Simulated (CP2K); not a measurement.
# Si2H5ClO2 (SMILES O[SiH2][SiH](O)Cl): IPEA1-xTB

Aim: the energy change on altering one bond length of Si2H5ClO2 at IPEA1-xTB, from 2 runs. 

The results are computed with CP2K 2026.2.

1 further run of the same task is left out (it didn't finish).

## Step 1: The system as given

The species is Si2H5ClO2 (10 atoms), meant as a singlet with charge 0. As SMILES, `O[SiH2][SiH](O)Cl`. The shape is that of a GFN2-xTB optimisation. This is one conformer, not always the lowest.

Bond lengths: O1–Si2 1.630 Å, Si2–Si3 2.304 Å, Si3–O4 1.627 Å, Si3–Cl5 2.051 Å, O1–H6 0.953 Å, Si2–H7 1.459 Å, Si2–H8 1.468 Å, Si3–H9 1.455 Å, O4–H10 0.953 Å. Some angles: O1–Si2–Si3 112.4°, Si2–Si3–O4 113.9°, Si2–Si3–Cl5 110.8°, O4–Si3–Cl5 107.4°, O1–Si2–H7 99.7°, O1–Si2–H8 109.4°, Si3–Si2–H7 113.3°, Si3–Si2–H8 111.3°, Si2–O1–H6 123.0°, Si2–Si3–H9 117.9°.

## Step 2: The energy at IPEA1-xTB

mol.inp

```
&GLOBAL
  PROJECT mol
  RUN_TYPE ENERGY
  PRINT_LEVEL MEDIUM
&END GLOBAL

&FORCE_EVAL
  METHOD QUICKSTEP
  &DFT
    # Quickstep
    &QS
      METHOD XTB
      EPS_DEFAULT 1.0E-10
      &XTB
        GFN_TYPE TBLITE
        &TBLITE
          METHOD IPEA1
        &END TBLITE
        CHECK_ATOMIC_CHARGES F
      &END XTB
    &END QS
    # isolated system
    &POISSON
      PERIODIC NONE
      POISSON_SOLVER ANALYTIC
    &END POISSON
    # self-consistent field
    &SCF
      SCF_GUESS ATOMIC
      EPS_SCF 1.0E-07
      MAX_SCF 150
      ADDED_MOS 2
      &DIAGONALIZATION
        ALGORITHM STANDARD
      &END DIAGONALIZATION
      &MIXING
        METHOD DIRECT_P_MIXING
        ALPHA 0.4
      &END MIXING
      &SMEAR ON
        METHOD FERMI_DIRAC
        ELECTRONIC_TEMPERATURE [K] 300
      &END SMEAR
    &END SCF
    # extra output
    &PRINT
      &MOMENTS
        PERIODIC F
        REFERENCE COM
        MAX_MOMENT 1
      &END MOMENTS
      &MO ON
        ENERGIES T
        OCCUPATION_NUMBERS T
        NDIGITS 6
        &EACH
          QS_SCF 0
        &END EACH
        ADD_LAST NUMERIC
      &END MO
      &HIRSHFELD OFF
      &END HIRSHFELD
    &END PRINT
  &END DFT
  # atoms, cell and kinds
  &SUBSYS
    # box in angstrom
    &CELL
      ABC 14 14.8 13.7
      PERIODIC NONE
    &END CELL
    &COORD
      SCALED T
      O    0.40877286   0.40585811   0.44998431
      Si   0.48186071   0.41937635   0.54141788
      Si   0.56841214   0.55136959   0.52977117
      O    0.63263000   0.55878919   0.43112007
      Cl   0.47982071   0.66167973   0.53300620
      H    0.35721143   0.44609865   0.43672956
      H    0.54019286   0.33832027   0.53014927
      H    0.42800357   0.41546351   0.63329015
      H    0.64278857   0.56746014   0.60193467
      H    0.60812071   0.55136824   0.36670985
    &END COORD
  &END SUBSYS
&END FORCE_EVAL
```

On the command line:

```bash
$ OMP_NUM_THREADS=1 cp2k.psmp -i mol.inp -o mol.out
```

Log:

```text
CP2K| version string:                                       CP2K version 2026.2
[...]
 GLOBAL| Method name                                                        CP2K
[...]
 GLOBAL| Run type                                                         ENERGY
[...]
                             - Atoms:                                         10
[...]
                             - Spherical basis functions:                     47
[...]
 Number of electrons:                                                         32
[...]
  *** SCF run converged in    16 steps ***
[...]
  Fermi energy:                                                -0.29310216085511
[...]
 TB_DIPOLE| Moment [Debye]         -0.71680537      -0.57303330      -1.15039743
 TB_DIPOLE| Derivative [a.u.]       0.00000000       0.00000000       0.00000000
[...]
 ENERGY| Total FORCE_EVAL ( QS ) energy [hartree]            -20.723871825957104
[...]
```

Wall time 0.92 s (1 thread of Intel Xeon Platinum 8488C (Sapphire Rapids), shared host); peak memory 0.19 GiB.

## Step 3: The distorted shape at the same level

run.inp

```
&GLOBAL
 PROJECT run
 RUN_TYPE ENERGY
 PRINT_LEVEL MEDIUM
&END GLOBAL

&FORCE_EVAL
 METHOD Quickstep
 &DFT
  CHARGE 0
  MULTIPLICITY 1
  # Quickstep
  &QS
   METHOD XTB
   EPS_DEFAULT 1.0E-10
   &XTB
    GFN_TYPE TBLITE
    &TBLITE
     METHOD IPEA1
    &END TBLITE
    CHECK_ATOMIC_CHARGES F
   &END XTB
  &END QS
  # no periodic images
  &POISSON
   PERIODIC NONE
   POISSON_SOLVER ANALYTIC
  &END POISSON
  # self-consistent field
  &SCF
   SCF_GUESS ATOMIC
   EPS_SCF 1.0E-07
   MAX_SCF 150
   ADDED_MOS 2
   &DIAGONALIZATION
    ALGORITHM STANDARD
   &END DIAGONALIZATION
   &MIXING
    METHOD DIRECT_P_MIXING
    ALPHA 0.4
   &END MIXING
   &SMEAR ON
    METHOD FERMI_DIRAC
    ELECTRONIC_TEMPERATURE [K] 300
   &END SMEAR
  &END SCF
  &PRINT
   &MOMENTS
    PERIODIC F
    REFERENCE COM
    MAX_MOMENT 1
   &END MOMENTS
   &MO ON
    ENERGIES T
    OCCUPATION_NUMBERS T
    NDIGITS 6
    &EACH
     QS_SCF 0
    &END EACH
    ADD_LAST NUMERIC
   &END MO
   &HIRSHFELD OFF
   &END HIRSHFELD
  &END PRINT
 &END DFT
 &SUBSYS
  # box in angstrom
  &CELL
   ABC [angstrom] 14 14.8 13.7
   PERIODIC NONE
  &END CELL
  &COORD
   SCALED T
   O    0.40877286   0.40585811   0.45320318
   Si   0.48186071   0.41937635   0.54463675
   Si   0.56841214   0.55136959   0.53299004
   O    0.63263000   0.55878919   0.43433894
   Cl   0.47982071   0.66167973   0.53622507
   H    0.35721143   0.44609865   0.43994843
   H    0.54019286   0.33832027   0.53336814
   H    0.42800357   0.41546351   0.63650901
   H    0.64278857   0.56746014   0.60515354
   H    0.60567100   0.55062655   0.36349099
  &END COORD
 &END SUBSYS
&END FORCE_EVAL
```

On the command line:

```bash
$ OMP_NUM_THREADS=1 cp2k.psmp -i run.inp > run.out 2>&1
```

Log:

```text
CP2K| version string:                                       CP2K version 2026.2
[...]
 GLOBAL| Method name                                                        CP2K
[...]
 GLOBAL| Run type                                                         ENERGY
[...]
                             - Atoms:                                         10
[...]
                             - Spherical basis functions:                     47
[...]
 Number of electrons:                                                         32
[...]
  *** SCF run converged in    17 steps ***
[...]
  Fermi energy:                                                -0.29273184350502
[...]
 TB_DIPOLE| Moment [Debye]         -0.70433632      -0.56618727      -1.26552345
 TB_DIPOLE| Derivative [a.u.]       0.00000000       0.00000000       0.00000000
[...]
 ENERGY| Total FORCE_EVAL ( QS ) energy [hartree]            -20.716240906150247
[...]
```

Wall time 0.94 s (1 thread of Intel Xeon Platinum 8488C (Sapphire Rapids), shared host); peak memory 0.19 GiB.

## Step 4: Outcome

At IPEA1-xTB:

| quantity | value |
| --- | --- |
| first shape: total energy | -20.72387 Eh |
| first shape: dipole moment (from atomic charges alone) | 1.47 D |
| first shape: HOMO energy | -11.04 eV |
| first shape: LUMO energy | -7.10 eV |
| first shape: HOMO–LUMO gap | 3.94 eV |
| distorted shape: total energy | -20.71624 Eh |
| distorted shape: dipole moment (from atomic charges alone) | 1.56 D |
| distorted shape: HOMO energy | -11.02 eV |
| distorted shape: LUMO energy | -7.09 eV |
| distorted shape: HOMO–LUMO gap | 3.94 eV |
| energy change with the O4–H10 bond stretched from 0.953 to 1.048 Å | 0.208 eV |

In words: With the O4–H10 bond stretched from 0.953 to 1.048 Å the energy rises by 0.21 eV (4.8 kcal/mol). The first shape isn't relaxed at this level, so the change isn't measured from a minimum. The dipole (first shape) comes from point charges on the atoms alone, without atomic dipoles, so it is partial. The dipole (distorted shape) comes from point charges on the atoms alone, without atomic dipoles, so it is partial.
